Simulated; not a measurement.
Debugging a ladder of methods at one geometry of CH4GeS, SMILES S=[CH][GeH3] (the DFT code, driven from Python).

The script, `methods_ch4ges.py`:
```python
# -*- coding: utf-8 -*-
"""CH4GeS at several levels of theory."""

from pathlib import Path
import warnings

import dft as az
import numpy as np

warnings.simplefilter("ignore", az.DeckWarning)

molecule = (
    az.Crystal.molecule()
    .atom("S", (-0.3243, -1.9071, 1.1472))
    .atom("C", (-0.5529, -1.0111, -0.0026))
    .atom("Ge", (0.3019, 0.6962, -0.0834))
    .atom("H", (-1.1077, -1.3129, -0.8276))
    .atom("H", (-0.0229, 1.4012, -1.4152))
    .atom("H", (-0.1281, 1.58, 1.126))
    .atom("H", (1.8952, 0.4856, 0.0099))
)

setup = molecule.calculation().basis(gaussian="def2-SVP").charge(1)

print("functional    E (Ha)        dipole (D)   HOMO (eV)  LUMO (eV)")
for name in ["pbe", "pbe0", "r2scan0", "b3lyp"]:
    data = setup.functional(name).forces().orbitals().run(threads=1, runs_dir="runs").report
    lines = Path(data["orbitals_path"]).read_text().splitlines()
    field_of = lambda key: [line.split("=")[1].strip() for line in lines if line.startswith(key)]
    orbitals = [(27.211386 * float(e), s, float(n)) for e, s, n in zip(field_of("Ene="), field_of("Spin="), field_of("Occup="))]
    homo = max(e for e, _, n in orbitals if n > 0.5)
    lumo = min(e for e, _, n in orbitals if n < 0.5)
    dipole = 4.803205 * np.linalg.norm(data["charge_distribution"]["dipole_moment_e_ang"])
    print(f"{name:10s} {data['free_energy_ev'] / 27.211386246:14.6f} {dipole:9.3f} {homo:11.3f} {lumo:10.3f}")
```

```console
$ python methods_ch4ges.py
functional    E (Ha)        dipole (D)   HOMO (eV)  LUMO (eV)
pbe          -2514.357175     3.024     -12.321    -10.027
pbe0         -2514.447951     3.355     -12.632     -9.158
r2scan0      -2514.811764     3.403     -12.733     -9.131
b3lyp        -2514.965093     3.372     -12.575     -9.300
```

No error stopped it. What is wrong with the input all the same?

The fault: the net charge is wrong for this system. Mended:

```diff
--- before
+++ after
@@ -22,3 +22,3 @@
 
-setup = molecule.calculation().basis(gaussian="def2-SVP").charge(1)
+setup = molecule.calculation().basis(gaussian="def2-SVP")
```

With that change:

```console
$ python methods_ch4ges.py
functional    E (Ha)        dipole (D)   HOMO (eV)  LUMO (eV)
pbe          -2514.665392     0.992      -4.973     -3.215
pbe0         -2514.762235     1.123      -6.184     -2.278
r2scan0      -2515.127940     1.191      -6.344     -2.257
b3lyp        -2515.278334     1.047      -5.910     -2.403
```

What to keep in mind:
- Total energies depend on the basis set; only differences at equal settings carry meaning.
- The geometry is a force-field or estimated start, not a minimum of this method, and the basis set is short of its limit. A lower total doesn't mark the better method: functionals have no common bound, and MP2 and coupled cluster aren't variational.
- b3lyp holds the VWN-RPA fit, as in Gaussian; the form of ORCA and Turbomole is b3lyp5.
- Levels such as HOMO and LUMO are orbital energies: with these approximate functionals they aren't the ionisation energy and electron affinity, and their gap isn't the fundamental gap.

Timing: 10 timed runs behind this (inputs of 7 atoms) took 2.2 to 34 s of wall time each (median 6.5 s), on one thread of Arm Neoverse V1. The hosts were shared, and the program was a development build.
